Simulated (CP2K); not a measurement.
# CH7B3S (SMILES BCBSB) at GFN2-xTB, part 2 of 2

CP2K 2026.2.

### Step 3. The distorted shape

The input, qs.inp:

```
&GLOBAL
    PROJECT qs
    RUN_TYPE ENERGY_FORCE
    PRINT_LEVEL MEDIUM
&END GLOBAL

&FORCE_EVAL
    METHOD QUICKSTEP
    &DFT
        &QS
            METHOD XTB
            EPS_DEFAULT 1.0E-10
            &XTB
                GFN_TYPE TBLITE
                &TBLITE
                    METHOD GFN2
                &END TBLITE
                CHECK_ATOMIC_CHARGES F
            &END XTB
        &END QS
        &POISSON
            PERIODIC NONE
            POISSON_SOLVER ANALYTIC
        &END POISSON
        &SCF
            SCF_GUESS ATOMIC
            EPS_SCF 1.0E-06
            MAX_SCF 150
            ADDED_MOS 4
            &DIAGONALIZATION
                ALGORITHM STANDARD
            &END DIAGONALIZATION
            &MIXING
                METHOD DIRECT_P_MIXING
                ALPHA 0.4
            &END MIXING
            &SMEAR ON
                METHOD FERMI_DIRAC
                ELECTRONIC_TEMPERATURE [K] 300
            &END SMEAR
        &END SCF
        &PRINT
            &MOMENTS
                PERIODIC F
                REFERENCE COM
                MAX_MOMENT 1
            &END MOMENTS
            &MO ON
                ENERGIES T
                OCCUPATION_NUMBERS T
                NDIGITS 6
                &EACH
                    QS_SCF 0
                &END EACH
                ADD_LAST NUMERIC
            &END MO
            &HIRSHFELD OFF
            &END HIRSHFELD
        &END PRINT
    &END DFT
    &SUBSYS
        &CELL
            ABC 20.2 20.3 20.9
            PERIODIC NONE
        &END CELL
        &COORD
            SCALED T
            B    0.44588609   0.55311700   0.56176220
            C    0.49399946   0.49325985   0.57161722
            B    0.54764104   0.49916724   0.51734641
            S    0.54385589   0.45943227   0.44042105
            B    0.46597173   0.42068399   0.43138660
            H    0.46069698   0.60530172   0.58063158
            H    0.39596183   0.54620025   0.53415789
            H    0.51919649   0.49750419   0.61754928
            H    0.46780441   0.44643670   0.56980957
            H    0.60403817   0.53860099   0.52598282
            H    0.45625441   0.39469828   0.38245072
            H    0.42620787   0.42105246   0.47183062
        &END COORD
    &END SUBSYS
    &PRINT
        &FORCES ON
        &END FORCES
    &END PRINT
&END FORCE_EVAL
```

Launch:

```bash
$ OMP_NUM_THREADS=1 cp2k.psmp -i qs.inp > qs.out 2>&1
```

The log of the run:

```text
CP2K| version string:                                       CP2K version 2026.2
 CP2K| Input file name                                                    qs.inp

 GLOBAL| Basis set file name                                           BASIS_SET
 GLOBAL| Potential file name                                           POTENTIAL
 GLOBAL| Coordinate file name                                      __STD_INPUT__
 GLOBAL| Method name                                                        CP2K
 GLOBAL| Project name                                                         qs
 GLOBAL| Run type                                                   ENERGY_FORCE
 GLOBAL| FFT library                                                       FFTW3
 GLOBAL| Diagonalization library                                       ScaLAPACK
 GLOBAL| Global print level                                               MEDIUM
 GLOBAL| Total number of message passing processes                             1
 GLOBAL| Number of threads for this process                                    1
 GLOBAL| CPU model name                                 Intel(R) Xeon(R) 6975P-C

 CELL| Volume [angstrom^3]:                                          8570.254000
 CELL| Vector a [angstrom]:      20.200     0.000     0.000   |a| =    20.200000
 CELL| Vector b [angstrom]:       0.000    20.300     0.000   |b| =    20.300000
 CELL| Vector c [angstrom]:       0.000     0.000    20.900   |c| =    20.900000
 CELL| Angle (b,c), alpha [degree]:                                    90.000000
 CELL| Angle (a,c), beta  [degree]:                                    90.000000
 CELL| Angle (a,b), gamma [degree]:                                    90.000000
 CELL| Numerically orthorhombic:                                             YES
 CELL| Periodicity                                                          NONE

 GENERATE|  Preliminary Number of Bonds generated:                             0
 GENERATE|  Achieved consistency in connectivity generation.

                  #####   #####        #     #   #     #       #
                 #     # #     #      #    ##### #     #   # #####  ####
                 #     # #           #       #   ###   #       #   #    #
                 #     #  #####     #        #   #  #  #   #   #   ######
                 #   # #       #   #         #   #   # #   #   #   #
                 #    #  #     #  #          #   #  #  # # #   #    #   #
                  #### #  #####  #           #   ###   ##  #   #     ###

                                   GFN2-xTB
                                 Version 0.0

 xTB| Parameter file                                             xTB1_parameters
 xTB| Basis expansion STO-NG                                                   6
 xTB| Basis expansion STO-NG for Hydrogen                                      4
 xTB| Repulsive pair potential accuracy                               0.1000E-09
 xTB| Repulsive enhancement factor                                      0.000000
 xTB| Halogen interaction potential                                            T
 xTB| Halogen interaction potential cutoff radius                         20.000
 xTB| Nonbonded interactions                                                   F
 xTB| vdW potential type:                                              DFTD3(BJ)
 xTB| D3 Dispersion: Parameter                                         dftd3.dat
 xTB| Huckel constants ks kp kd                        1.850     2.250     2.000
 xTB| Huckel constants ksp k2sh                                  2.080     2.850
 xTB| Mataga-Nishimoto exponent                                            2.000
 xTB| Repulsion potential exponent                                         1.500
 xTB| Coordination number scaling kcn(s) kcn(p) kc     0.006    -0.003    -0.005
 xTB| Electronegativity scaling                                           -0.007
 xTB| Halogen potential scaling kxr kx2                          1.300     0.440
 xTB| SCC mixer:                                                       AUTO
 xTB| tblite accuracy:                                                 1.000E+00
 xTB| tblite SCC mixer damping:                                            0.400
 xTB| tblite SCC mixer iterations:                                           250
 xTB| tblite SCC mixer memory:                                               250
 xTB| tblite SCC mixer solver:                                         GVD
 xTB| tblite SCC mixer omega0:                                         1.000E-02
 xTB| tblite SCC mixer min weight:                                     1.000E+00
 xTB| tblite SCC mixer max weight:                                     1.000E+05
 xTB| tblite SCC mixer weight factor:                                  1.000E-02

 ATOMIC KIND INFORMATION

  1. Atomic kind: B                                     Number of atoms:       3

     Orbital Basis Set                                                 B _STO-4G

       Number of orbital shell sets:                                           2
       Number of orbital shells:                                               2
       Number of primitive Cartesian functions:                                8
       Number of Cartesian basis functions:                                    4
       Number of spherical basis functions:                                    4
       Norm type:                                                              3

     AE Potential information for                                          Boron
       Gaussian exponent of the core charge distribution:               2.974420
       Electronic configuration (s p d ...):                       2   1   0   0

[... 102 lines left out ...]
 POISSON| Solver                                                        ANALYTIC
 POISSON| Periodicity                                                       NONE

 Extrapolation method: initial_guess

 Number of electrons:                                                         26
 Number of occupied orbitals:                                                 13
 Number of molecular orbitals:                                                32

 Number of orbital functions:                                                 32
 Number of independent orbital functions:                                     32

 SCF WAVEFUNCTION OPTIMIZATION

  Step     Update method      Time    Convergence         Total energy    Change
  ------------------------------------------------------------------------------
     1 TBLite/Diag 0.40E+00    0.0     1.12847608        -9.7154418371 -9.72E+00
     2 TBLite/Diag 0.40E+00    0.0     1.33016040       -11.6115662708 -1.90E+00
     3 TBLite/Diag 0.40E+00    0.0     0.45784802       -12.5750133961 -9.63E-01
     4 TBLite/Diag 0.40E+00    0.0     0.05852663       -12.6235947016 -4.86E-02
     5 TBLite/Diag 0.40E+00    0.0     0.03394004       -12.6420668267 -1.85E-02
     6 TBLite/Diag 0.40E+00    0.0     0.04077918       -12.6538909845 -1.18E-02
     7 TBLite/Diag 0.40E+00    0.0     0.02698664       -12.6572237689 -3.33E-03
     8 TBLite/Diag 0.40E+00    0.0     0.00842358       -12.6577268769 -5.03E-04
     9 TBLite/Diag 0.40E+00    0.0     0.00886252       -12.6578915563 -1.65E-04
    10 TBLite/Diag 0.40E+00    0.0     0.00123950       -12.6578957897 -4.23E-06
    11 TBLite/Diag 0.40E+00    0.0     0.00042043       -12.6578960569 -2.67E-07
    12 TBLite/Diag 0.40E+00    0.0     0.00023062       -12.6578961645 -1.08E-07
    13 TBLite/Diag 0.40E+00    0.0     0.00001553       -12.6578961645  4.66E-11
    14 TBLite/Diag 0.40E+00    0.0     0.00000920       -12.6578961649 -4.34E-10
    15 TBLite/Diag 0.40E+00    0.0     0.00000151       -12.6578961649  1.02E-11
    16 TBLite/Diag 0.40E+00    0.0     0.00000257       -12.6578961649 -1.98E-11
    17 TBLite/Diag 0.40E+00    0.0     0.00000027       -12.6578961649 -2.17E-13

  *** SCF run converged in    17 steps ***

  Core Hamiltonian energy:                                    -12.84921231315551
  Repulsive potential energy:                                   0.12960705585484
  Electrostatic energy:                                         0.06917418157762
  Self-consistent dispersion energy:                           -0.00747626157220
  Non-self consistent dispersion energy:                        0.00001117234885
  Correction for halogen bonding:                               0.00000000000000
  Electronic entropic energy:                                  -0.00000000000000
  Fermi energy:                                                -0.31809742247703

  Total energy:                                               -12.65789616494640
  Total energy (extrapolated to T->0):                        -12.65789616494640

 MULLIKEN POPULATION ANALYSIS

  # Atom   Element   Kind        Atomic population                    Net charge
       1     B          1                 2.751888                      0.248112
       3     B          1                 2.705554                      0.294446
       5     B          1                 2.727202                      0.272798
[... 8 lines of this table left out ...]
      12     H          4                 1.089660                     -0.089660
 # Total charge                          26.000000                      0.000000

 TB_DIPOLE| Dipole type                                             non-periodic
 TB_DIPOLE| Ref. Point [Bohr]      19.41747242      18.38901543      19.39179162
 TB_DIPOLE| Moment [a.u.]          -0.28692710      -0.12607738       0.37238551
 TB_DIPOLE| Moment [Debye]         -0.72929587      -0.32045671       0.94650948
 TB_DIPOLE| Derivative [a.u.]       0.00000000       0.00000000       0.00000000

 MO| EIGENVALUES AND OCCUPATION NUMBERS
 MO|
 MO|  Index      Eigenvalue [a.u.]        Eigenvalue [eV]             Occupation
 MO|      1              -0.704694             -19.175703               2.000000
 MO|      2              -0.584689             -15.910191               2.000000
 MO|      3              -0.520919             -14.174929               2.000000
[... 28 lines of this table left out ...]
 MO|     32               0.608573              16.560110               0.000000
 MO| Sum:                                                              26.000000
 MO| E(Fermi):           -0.318097 a.u.         -8.655871 eV
 MO| Band gap:            0.117821 a.u.          3.206082 eV

 ENERGY| Total FORCE_EVAL ( QS ) energy [hartree]            -12.657896164946399

 FORCES| Atomic forces [hartree/bohr]
 FORCES|   Atom     x               y               z               |f|
 FORCES|      1 -9.20468948E-05  7.38405176E-04 -2.14519695E-04   7.74424648E-04
 FORCES|      2  3.80205538E-03  2.05881739E-03 -3.62611625E-04   4.33887559E-03
 FORCES|      3  3.55669885E-02  2.42739077E-02  4.34662846E-03   4.32796308E-02
[... 9 lines of this table left out ...]
 FORCES| Sum     6.52079844E-17  2.04372110E-17 -1.97053745E-17
 FORCES| Total atomic force                                       7.11200577E-17

 MEMORY| Estimated peak process memory [MiB]                                 189

 -------------------------------------------------------------------------------
 ----                             MULTIGRID INFO                            ----
 -------------------------------------------------------------------------------
 total grid count     :           930              cutoff [a.u.]            1.00

 -------------------------------------------------------------------------------
 -                                                                             -
 -                                T I M I N G                                  -
 -                                                                             -
 -------------------------------------------------------------------------------
 SUBROUTINE                       CALLS  ASD         SELF TIME        TOTAL TIME
                                MAXIMUM       AVERAGE  MAXIMUM  AVERAGE  MAXIMUM
 CP2K                                 1  1.0    0.003    0.003    0.040    0.040
 qs_forces                            1  2.0    0.000    0.000    0.033    0.033
 qs_energies                          1  3.0    0.000    0.000    0.030    0.030
 scf_env_do_scf                       1  4.0    0.000    0.000    0.027    0.027
 scf_env_do_scf_inner_loop           17  5.0    0.003    0.003    0.026    0.026
 qs_scf_new_mos                      17  6.0    0.000    0.000    0.018    0.018
 cp_dbcsr_plus_fm_fm_t               19  7.9    0.000    0.000    0.009    0.009
 calculate_dm_sparse                 18  7.0    0.000    0.000    0.009    0.009
 dbcsr_multiply_generic              19  8.9    0.000    0.000    0.007    0.007
 rebuild_ks_matrix                   18  6.8    0.000    0.000    0.005    0.005
 build_tblite_ks_matrix              18  7.8    0.005    0.005    0.005    0.005
 copy_dbcsr_to_fm                    35  7.4    0.000    0.000    0.005    0.005
 qs_ks_update_qs_env                 17  6.0    0.000    0.000    0.004    0.004
 dbcsr_complete_redistribute         73  9.2    0.002    0.002    0.004    0.004
 eigensolver                         18  7.0    0.000    0.000    0.004    0.004
 -------------------------------------------------------------------------------

 -------------------------------------------------------------------------------
```

Wall time 0.84 s (1 thread of Intel Xeon 6975P-C (Granite Rapids), shared host); peak memory 0.19 GiB.

### Step 4. Results

What follows sums up all 2 parts.

Level: GFN2-xTB.

| quantity | value |
| --- | --- |
| first shape: total energy | -12.67287 Eh |
| first shape: dipole moment (from atomic charges alone) | 1.08 D |
| first shape: HOMO energy | -10.92 eV |
| first shape: LUMO energy | -7.70 eV |
| first shape: HOMO–LUMO gap | 3.22 eV |
| first shape: largest force on an atom | 0.013 eV/Å |
| distorted shape: total energy | -12.65790 Eh |
| distorted shape: dipole moment (from atomic charges alone) | 1.24 D |
| distorted shape: HOMO energy | -10.97 eV |
| distorted shape: LUMO energy | -7.76 eV |
| distorted shape: HOMO–LUMO gap | 3.21 eV |
| distorted shape: largest force on an atom | 2.674 eV/Å |
| energy change with the B3–H10 bond stretched from 1.170 to 1.404 Å | 0.407 eV |

In words: With the B3–H10 bond stretched from 1.170 to 1.404 Å the energy rises by 0.41 eV (9.4 kcal/mol). The dipole (first shape) comes from point charges on the atoms alone, without atomic dipoles, so it is partial. The dipole (distorted shape) comes from point charges on the atoms alone, without atomic dipoles, so it is partial.
